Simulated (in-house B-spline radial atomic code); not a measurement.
# Bk²⁺: ionisation energy by several methods

Wanted: one ionisation energy, Bk²⁺ to configuration [Rn] 5f8, up the ladder of functionals.

Method: non-relativistic, several functionals, spin-polarised; spherical all-electron atom at the radial basis limit. Code: in-house B-spline radial atomic code version 1.

## (1) The atom as given

| Item | Value |
| --- | --- |
| element | berkelium (Z = 97) |
| charge | +2 |
| electrons | 95 |
| configuration | [Rn] 5f9 |
| nucleus | point |

The outer shells:

[Rn] 5f9
```
[Rn] core
5f [↑↓][↑↓][↑ ][↑ ][↑ ][↑ ][↑ ]
```

Where spins are not typed, each open shell is filled with up spins first.

## (2) LDA (PW92)

Input settings:

```ini
Z = 97
electrons = 95.0
configuration = [Rn] 5f9
hamiltonian = nr
method = lda,pw
spin_polarised = True
```

The program writes no log. Results of the run, from its result record (rounded, main fields):

```text
status: converged
scf [iteration, energy, orbital gradient]:
  - [1, -29053.0568949, 1.06]
  - [2, -29065.5131196, 1.0]
  - [3, -29092.3554904, 0.226]
  - [4, -29093.2928864, 0.0704]
  - [5, -29093.4094902, 0.0304]
  - [6, -29093.4334852, 0.00662]
  - [7, -29093.4335738, 0.00361]
  - [8, -29093.4341493, 0.000149]
  - [9, -29093.4341498, 1.19e-05]
  - [10, -29093.4341498, 3.6e-07]
energy [hartree]: {"total": -29093.4341498, "kinetic": 29085.8244167, "nuclear": -69003.1432444, "coulomb": 11288.065605, "xc": -464.180927135}
orbitals [hartree, bohr; first row names the columns]:
  - ["name", "occ", "eps", "<r>", "<r^2>", "<1/r>", "r_max", "density_at_nucleus", "spin_orbit_zeta"]
  - ["1s up", 1.0, -4118.8683, 0.01559, 0.00032462, 96.397, 0.010355, 286900.0, "-"]
  - ["1s down", 1.0, -4118.8683, 0.01559, 0.00032462, 96.397, 0.010355, 286900.0, "-"]
  - ["2s up", 1.0, -722.46495, 0.065112, 0.0049639, 22.912, 0.055939, 32373.0, "-"]
  - ["2s down", 1.0, -722.46144, 0.065112, 0.0049638, 22.912, 0.055938, 32374.0, "-"]
  - ["2p up", 3.0, -700.44544, 0.054859, 0.0036379, 22.967, 0.043244, "-", 83.798]
  - ["2p down", 3.0, -700.44334, 0.054859, 0.0036379, 22.967, 0.043244, "-", 83.799]
  - ["3s up", 1.0, -185.46451, 0.16146, 0.029671, 9.0635, 0.15071, 7562.2, "-"]
  - ["3s down", 1.0, -185.43455, 0.16146, 0.02967, 9.0638, 0.1507, 7562.8, "-"]
  - ["3p up", 3.0, -174.52793, 0.15287, 0.026984, 9.0346, 0.141, "-", 19.133]
  - ["3p down", 3.0, -174.49998, 0.15287, 0.026983, 9.035, 0.14099, "-", 19.135]
  - ["3d up", 5.0, -154.02613, 0.13214, 0.020304, 8.9936, 0.10957, "-", 3.2246]
  - ["3d down", 5.0, -154.00454, 0.13213, 0.020302, 8.994, 0.10956, "-", 3.2251]
  - ["4s up", 1.0, -48.256444, 0.34148, 0.13103, 4.1464, 0.32647, 2070.8, "-"]
  - ["4s down", 1.0, -48.239591, 0.34143, 0.13099, 4.1468, 0.32648, 2071.1, "-"]
  - ["4p up", 3.0, -43.110364, 0.33988, 0.13072, 4.0752, 0.32256, "-", 5.0602]
  - ["4p down", 3.0, -43.092885, 0.33982, 0.13067, 4.0756, 0.32257, "-", 5.0609]
  - ["4d up", 5.0, -33.469716, 0.33398, 0.12792, 3.9343, 0.30913, "-", 0.78344]
  - ["4d down", 5.0, -33.450408, 0.3339, 0.12784, 3.9348, 0.30915, "-", 0.78353]
  - ["5s up", 1.0, -10.842475, 0.69455, 0.53858, 1.9603, 0.66146, 552.26, "-"]
  - ["5s down", 1.0, -10.742094, 0.69358, 0.53716, 1.964, 0.66066, 554.82, "-"]
  - ["5p up", 3.0, -8.7808466, 0.72079, 0.58261, 1.8715, 0.67878, "-", 1.2668]
  - ["5p down", 3.0, -8.6772128, 0.71975, 0.58106, 1.8753, 0.67784, "-", 1.2731]
  - ["4f up", 7.0, -20.023657, 0.31677, 0.11646, 3.7182, 0.25907, "-", 0.16903]
  - ["4f down", 7.0, -19.997402, 0.31667, 0.11636, 3.7187, 0.25913, "-", 0.16905]
  - ["5d up", 5.0, -5.1373087, 0.79189, 0.71143, 1.6715, 0.72134, "-", 0.16457]
  - ["5d down", 5.0, -5.0280818, 0.79101, 0.71028, 1.6746, 0.72004, "-", 0.16542]
  - ["6s up", 1.0, -1.8688781, 1.5707, 2.756, 0.82078, 1.4216, 99.99, "-"]
  - ["6s down", 1.0, -1.8010688, 1.5897, 2.825, 0.80913, 1.4317, 96.263, "-"]
  - ["6p up", 3.0, -1.3026525, 1.7684, 3.5162, 0.72327, 1.5592, "-", 0.18854]
  - ["6p down", 3.0, -1.2489877, 1.7982, 3.6384, 0.7093, 1.5765, "-", 0.17869]
  - ["5f up", 7.0, -0.92603441, 1.1085, 1.4849, 1.1929, 0.85949, "-", 0.018559]
  - ["5f down", 2.0, -0.82346787, 1.1307, 1.5609, 1.1783, 0.85909, "-", 0.01818]
sum_r [bohr^k]: {"-1": 711.3726, "1": 51.05285, "2": 56.64776}
density_at_nucleus [bohr^-3]: 659117.8
spin_density_at_nucleus [bohr^-3]: -0.135631
mass_velocity [hartree]: -7640.295
darwin [hartree]: 5347.925
radius_at_0.001 [bohr]: 3.628
radius_enclosing [bohr]: {"0.5": 0.3287, "0.9": 1.281, "0.99": 2.482}
slater [hartree]:
  F0(6p up,6p up): 0.5092
  F2(6p up,6p up): 0.27857
  F0(6p up,6p down): 0.50501
  F2(6p up,6p down): 0.27619
  F0(6p up,5f up): 0.5935
  F2(6p up,5f up): 0.24106
  G2(6p up,5f up): 0.13678
  G4(6p up,5f up): 0.10369
  F0(6p up,5f down): 0.59061
  F2(6p up,5f down): 0.24148
  F0(6p down,6p down): 0.50093
  F2(6p down,6p down): 0.27397
  F0(6p down,5f up): 0.58605
  F2(6p down,5f up): 0.23562
  F0(6p down,5f down): 0.58325
  F2(6p down,5f down): 0.23615
  G2(6p down,5f down): 0.13698
  G4(6p down,5f down): 0.10292
  F0(5f up,5f up): 0.822
  F2(5f up,5f up): 0.40843
  F4(5f up,5f up): 0.2668
  F6(5f up,5f up): 0.19595
  F0(5f up,5f down): 0.81497
  F2(5f up,5f down): 0.40333
  F4(5f up,5f down): 0.26301
  F6(5f up,5f down): 0.19302
  F0(5f down,5f down): 0.80806
  F2(5f down,5f down): 0.39838
  F4(5f down,5f down): 0.25936
  F6(5f down,5f down): 0.19019
ionisation_energy [hartree]: 1.09460069
```

Run time: 0.37 s. Hardware: 1 thread, shared host.

The run also solves the next ion with the same method; the record keeps the difference, ionisation_energy. radius_at_0.001 is where the density falls to 0.001 electrons per bohr³.

Radial density 4πr²n(r) and radial functions P(r) = rR(r):

| r (bohr) | 4πr²n | 6p down | 5f down |
| --- | --- | --- | --- |
| 0.00149 | 13.77 | 0.0018 | 0.0000 |
| 0.00231 | 28.25 | 0.0042 | 0.0000 |
| 0.00359 | 53.27 | 0.0096 | 0.0000 |
| 0.00557 | 87.72 | 0.0208 | 0.0000 |
| 0.00864 | 118.6 | 0.0430 | 0.0001 |
| 0.0134 | 125.0 | 0.0809 | 0.0005 |
| 0.0208 | 117.8 | 0.1307 | 0.0023 |
| 0.0323 | 150.3 | 0.1580 | 0.0101 |
| 0.0501 | 181.9 | 0.0867 | 0.0397 |
| 0.0777 | 157.2 | -0.1124 | 0.1290 |
| 0.121 | 179.2 | -0.2105 | 0.3205 |
| 0.187 | 125.8 | 0.0913 | 0.5193 |
| 0.290 | 135.1 | 0.2882 | 0.3869 |
| 0.451 | 57.05 | -0.2439 | -0.2856 |
| 0.699 | 45.88 | -0.3425 | -0.9349 |
| 1.09 | 20.17 | 0.5164 | -0.9275 |
| 1.68 | 8.985 | 0.8692 | -0.5334 |
| 2.61 | 1.744 | 0.4607 | -0.1954 |
| 4.06 | 0.05607 | 0.0888 | -0.0398 |
| 6.29 | 0.0001586 | 0.0045 | -0.0032 |

Clear maxima of the radial density (full grid of the record): 0.011, 0.050, 0.12, 0.29 bohr.

X-ray form factor of the spherical density:

| sinθ/λ (1/Å) | f (electrons) |
| --- | --- |
| 0 | 95.000 |
| 0.1 | 91.116 |
| 0.2 | 82.175 |
| 0.3 | 72.630 |
| 0.4 | 64.502 |
| 0.6 | 52.201 |
| 0.8 | 43.315 |
| 1 | 36.843 |
| 1.4 | 27.576 |
| 1.8 | 20.651 |
| 2.5 | 14.079 |
| 4 | 8.484 |
| 6 | 4.658 |

## (3) OLYP, a GGA

Input settings:

```ini
Z = 97
electrons = 95.0
configuration = [Rn] 5f9
hamiltonian = nr
method = optx,lyp
spin_polarised = True
```

Results of the run:

```text
status: converged
iterations: 11
energy [hartree]: {"total": -29114.8178958, "kinetic": 29110.189409, "nuclear": -69038.7285682, "coulomb": 11299.6490276, "xc": -485.92776416}
orbitals [hartree, bohr; first row names the columns]:
  - ["name", "occ", "eps", "<r>"]
  - ["1s up", 1.0, -4121.0656, 0.015585]
  - ["1s down", 1.0, -4121.0655, 0.015585]
  - ["2s up", 1.0, -723.07787, 0.065088]
  - ["2s down", 1.0, -723.07467, 0.065088]
  - ["2p up", 3.0, -700.92936, 0.054849]
  - ["2p down", 3.0, -700.92749, 0.054848]
  - ["3s up", 1.0, -185.68894, 0.16137]
  - ["3s down", 1.0, -185.65584, 0.16137]
  - ["3p up", 3.0, -174.71825, 0.15281]
  - ["3p down", 3.0, -174.68769, 0.15281]
  - ["3d up", 5.0, -154.23566, 0.13208]
  - ["3d down", 5.0, -154.21271, 0.13207]
  - ["4s up", 1.0, -48.351355, 0.34106]
  - ["4s down", 1.0, -48.33616, 0.34101]
  - ["4p up", 3.0, -43.190035, 0.3395]
  - ["4p down", 3.0, -43.173927, 0.33943]
  - ["4d up", 5.0, -33.543605, 0.33356]
  - ["4d down", 5.0, -33.524837, 0.33348]
  - ["5s up", 1.0, -10.870254, 0.69435]
  - ["5s down", 1.0, -10.761701, 0.69311]
  - ["5p up", 3.0, -8.8040702, 0.72056]
  - ["5p down", 3.0, -8.6912327, 0.71913]
  - ["4f up", 7.0, -20.085968, 0.31631]
  - ["4f down", 7.0, -20.0584, 0.31622]
  - ["5d up", 5.0, -5.1564313, 0.7912]
  - ["5d down", 5.0, -5.0351407, 0.78966]
  - ["6s up", 1.0, -1.8660169, 1.5651]
  - ["6s down", 1.0, -1.7885055, 1.5904]
  - ["6p up", 3.0, -1.295803, 1.76]
  - ["6p down", 3.0, -1.2374161, 1.7974]
  - ["5f up", 7.0, -0.93337736, 1.1017]
  - ["5f down", 2.0, -0.81548173, 1.1274]
sum_r [bohr^k]: {"-1": 711.7395, "1": 50.93806, "2": 56.32797}
ionisation_energy [hartree]: 1.08713804
```

Run time: 0.37 s. Hardware: 1 thread, shared host.

## (4) BP86, a GGA

Input settings:

```ini
Z = 97
electrons = 95.0
configuration = [Rn] 5f9
hamiltonian = nr
method = b88,p86
spin_polarised = True
```

Results of the run:

```text
status: converged
iterations: 10
energy [hartree]: {"total": -29106.7038589, "kinetic": 29101.0045517, "nuclear": -69019.6457323, "coulomb": 11289.484491, "xc": -477.547169263}
orbitals [hartree, bohr; first row names the columns]:
  - ["name", "occ", "eps", "<r>"]
  - ["1s up", 1.0, -4121.5582, 0.015583]
  - ["1s down", 1.0, -4121.5583, 0.015583]
  - ["2s up", 1.0, -722.82435, 0.065087]
  - ["2s down", 1.0, -722.82201, 0.065086]
  - ["2p up", 3.0, -700.65384, 0.054847]
  - ["2p down", 3.0, -700.65254, 0.054847]
  - ["3s up", 1.0, -185.54985, 0.16138]
  - ["3s down", 1.0, -185.5183, 0.16138]
  - ["3p up", 3.0, -174.56939, 0.15283]
  - ["3p down", 3.0, -174.54038, 0.15282]
  - ["3d up", 5.0, -154.03806, 0.13212]
  - ["3d down", 5.0, -154.01671, 0.13211]
  - ["4s up", 1.0, -48.304714, 0.34111]
  - ["4s down", 1.0, -48.293093, 0.34108]
  - ["4p up", 3.0, -43.138033, 0.33958]
  - ["4p down", 3.0, -43.125575, 0.33954]
  - ["4d up", 5.0, -33.475253, 0.33377]
  - ["4d down", 5.0, -33.460189, 0.33372]
  - ["5s up", 1.0, -10.855695, 0.69467]
  - ["5s down", 1.0, -10.753679, 0.69349]
  - ["5p up", 3.0, -8.788709, 0.72096]
  - ["5p down", 3.0, -8.6826417, 0.71968]
  - ["4f up", 7.0, -20.012672, 0.31666]
  - ["4f down", 7.0, -19.988581, 0.3166]
  - ["5d up", 5.0, -5.139252, 0.79198]
  - ["5d down", 5.0, -5.0260415, 0.79082]
  - ["6s up", 1.0, -1.8627472, 1.5715]
  - ["6s down", 1.0, -1.7939137, 1.5918]
  - ["6p up", 3.0, -1.2966298, 1.7679]
  - ["6p down", 3.0, -1.2430088, 1.7984]
  - ["5f up", 7.0, -0.92264603, 1.1075]
  - ["5f down", 2.0, -0.8153313, 1.1311]
sum_r [bohr^k]: {"-1": 711.5427, "1": 51.04213, "2": 56.60186}
ionisation_energy [hartree]: 1.08587445
```

Run time: 0.35 s. Hardware: 1 thread, shared host.

## (5) Hartree-Fock

Input settings:

```ini
Z = 97
electrons = 95.0
configuration = [Rn] 5f9
hamiltonian = nr
method = hf
spin_polarised = True
```

Results of the run:

```text
status: converged
iterations: 12
energy [hartree]: {"total": -29099.5444676, "kinetic": 29099.5444349, "nuclear": -69019.6407719, "coulomb": 11290.4021309, "exact_exchange": -469.850261531}
orbitals [hartree, bohr; first row names the columns]:
  - ["name", "occ", "eps", "<r>"]
  - ["1s up", 1.0, -4147.8024, 0.015583]
  - ["1s down", 1.0, -4147.8025, 0.015583]
  - ["2s up", 1.0, -734.2973, 0.065064]
  - ["2s down", 1.0, -734.293, 0.065063]
  - ["2p up", 3.0, -710.96562, 0.05488]
  - ["2p down", 3.0, -710.96334, 0.05488]
  - ["3s up", 1.0, -191.37135, 0.16119]
  - ["3s down", 1.0, -191.31075, 0.16118]
  - ["3p up", 3.0, -179.83445, 0.15282]
  - ["3p down", 3.0, -179.77094, 0.1528]
  - ["3d up", 5.0, -158.5477, 0.13226]
  - ["3d down", 5.0, -158.48274, 0.13224]
  - ["4s up", 1.0, -51.409713, 0.33966]
  - ["4s down", 1.0, -51.388124, 0.33957]
  - ["4p up", 3.0, -45.921482, 0.3384]
  - ["4p down", 3.0, -45.897712, 0.33828]
  - ["4d up", 5.0, -35.739534, 0.33281]
  - ["4d down", 5.0, -35.709364, 0.33263]
  - ["5s up", 1.0, -12.266275, 0.69638]
  - ["5s down", 1.0, -12.032663, 0.69372]
  - ["5p up", 3.0, -10.002708, 0.72371]
  - ["5p down", 3.0, -9.7331884, 0.72046]
  - ["4f up", 7.0, -21.55637, 0.31582]
  - ["4f down", 7.0, -21.479435, 0.31619]
  - ["5d up", 5.0, -5.9921005, 0.79733]
  - ["5d down", 5.0, -5.6192139, 0.79305]
  - ["6s up", 1.0, -2.2332711, 1.5898]
  - ["6s down", 1.0, -2.116732, 1.6245]
  - ["6p up", 3.0, -1.5150667, 1.7741]
  - ["6p down", 3.0, -1.4225698, 1.8267]
  - ["5f up", 7.0, -1.2516115, 1.0835]
  - ["5f down", 2.0, -1.0610297, 1.117]
sum_r [bohr^k]: {"-1": 711.5427, "1": 51.02229, "2": 56.59325}
ionisation_energy [hartree]: 0.941959169
```

Run time: 0.68 s. Hardware: 1 thread, shared host.

## (6) M06-L, a meta-GGA

Input settings:

```ini
Z = 97
electrons = 95.0
configuration = [Rn] 5f9
hamiltonian = nr
method = m06l
spin_polarised = True
```

Results of the run:

```text
status: converged
iterations: 10
energy [hartree]: {"total": -29104.4962217, "kinetic": 29098.6618928, "nuclear": -69018.5829457, "coulomb": 11290.8912407, "xc": -475.466409402}
orbitals [hartree, bohr; first row names the columns]:
  - ["name", "occ", "eps", "<r>"]
  - ["1s up", 1.0, -4124.6686, 0.015584]
  - ["1s down", 1.0, -4124.6686, 0.015584]
  - ["2s up", 1.0, -724.93733, 0.065072]
  - ["2s down", 1.0, -724.9345, 0.065071]
  - ["2p up", 3.0, -702.22027, 0.054868]
  - ["2p down", 3.0, -702.21854, 0.054868]
  - ["3s up", 1.0, -186.64788, 0.16122]
  - ["3s down", 1.0, -186.60189, 0.16121]
  - ["3p up", 3.0, -175.44467, 0.15279]
  - ["3p down", 3.0, -175.40321, 0.15278]
  - ["3d up", 5.0, -154.65855, 0.1322]
  - ["3d down", 5.0, -154.62888, 0.13218]
  - ["4s up", 1.0, -48.934763, 0.33998]
  - ["4s down", 1.0, -48.919321, 0.33994]
  - ["4p up", 3.0, -43.630302, 0.33882]
  - ["4p down", 3.0, -43.612827, 0.33876]
  - ["4d up", 5.0, -33.782902, 0.33347]
  - ["4d down", 5.0, -33.759968, 0.3334]
  - ["5s up", 1.0, -11.120007, 0.69563]
  - ["5s down", 1.0, -10.980313, 0.69398]
  - ["5p up", 3.0, -8.9941935, 0.72192]
  - ["5p down", 3.0, -8.8480789, 0.72014]
  - ["4f up", 7.0, -20.150519, 0.31661]
  - ["4f down", 7.0, -20.113876, 0.31651]
  - ["5d up", 5.0, -5.2540061, 0.79187]
  - ["5d down", 5.0, -5.0966808, 0.79052]
  - ["6s up", 1.0, -1.8622575, 1.5787]
  - ["6s down", 1.0, -1.7853669, 1.6046]
  - ["6p up", 3.0, -1.2861926, 1.7716]
  - ["6p down", 3.0, -1.2278795, 1.809]
  - ["5f up", 7.0, -0.9301949, 1.0966]
  - ["5f down", 2.0, -0.78348042, 1.1318]
sum_r [bohr^k]: {"-1": 711.5318, "1": 51.02283, "2": 56.56219}
ionisation_energy [hartree]: 1.05120229
```

It took 0.65 s on 1 thread, shared host.

Meta-GGA runs start from a PBE run whose iterations are not counted.

## (7) All methods side by side

| method | rung | total energy (hartree) | ΔSCF (eV) | −ε highest (eV) | ΔSCF less tabulated (eV) |
| --- | --- | --- | --- | --- | --- |
| LDA (PW92) | LDA | -29093.4341 | 29.786 | 22.408 (5f down) | +8.186 |
| OLYP | GGA | -29114.8179 | 29.583 | 22.190 (5f down) | +7.983 |
| BP86 | GGA | -29106.7039 | 29.548 | 22.186 (5f down) | +7.948 |
| M06-L | meta-GGA | -29104.4962 | 28.605 | 21.320 (5f down) | +7.005 |
| Hartree-Fock | Hartree-Fock | -29099.5445 | 25.632 | 28.872 (5f down) | +4.032 |

Tables give 21.6 ± 0.4 eV (semi-empirical; NIST Atomic Spectra Database) for the ionisation energy. Hartree-Fock misses by +4.032 eV, the least, and LDA (PW92) by +8.186 eV (38 %), the most. Mean absolute error by rung (exchange-only levels left out): LDA 8.19 eV, GGA 7.97 eV, meta-GGA 7.00 eV, Hartree-Fock 4.03 eV. These runs lack relativity altogether, which can outweigh the gaps between the methods, so the nearest may be so by luck. These runs leave out relativity, which matters at this nuclear charge. Open shells are averaged (over orientations, and over spins where the run is restricted), while tables refer to the lowest levels. For the semilocal functionals minus the highest level recovers only 75 % of their own ΔSCF value, a mark of self-interaction.

Cost against accuracy (CPU time on one thread of a shared host; * marks runs that also wrote radial tables):

| method | CPU time | miss (eV) |
| --- | --- | --- |
| BP86 | 0.35 s | +7.948 |
| LDA (PW92)* | 0.37 s | +8.186 |
| OLYP | 0.37 s | +7.983 |
| M06-L | 0.65 s | +7.005 |
| Hartree-Fock | 0.68 s | +4.032 |
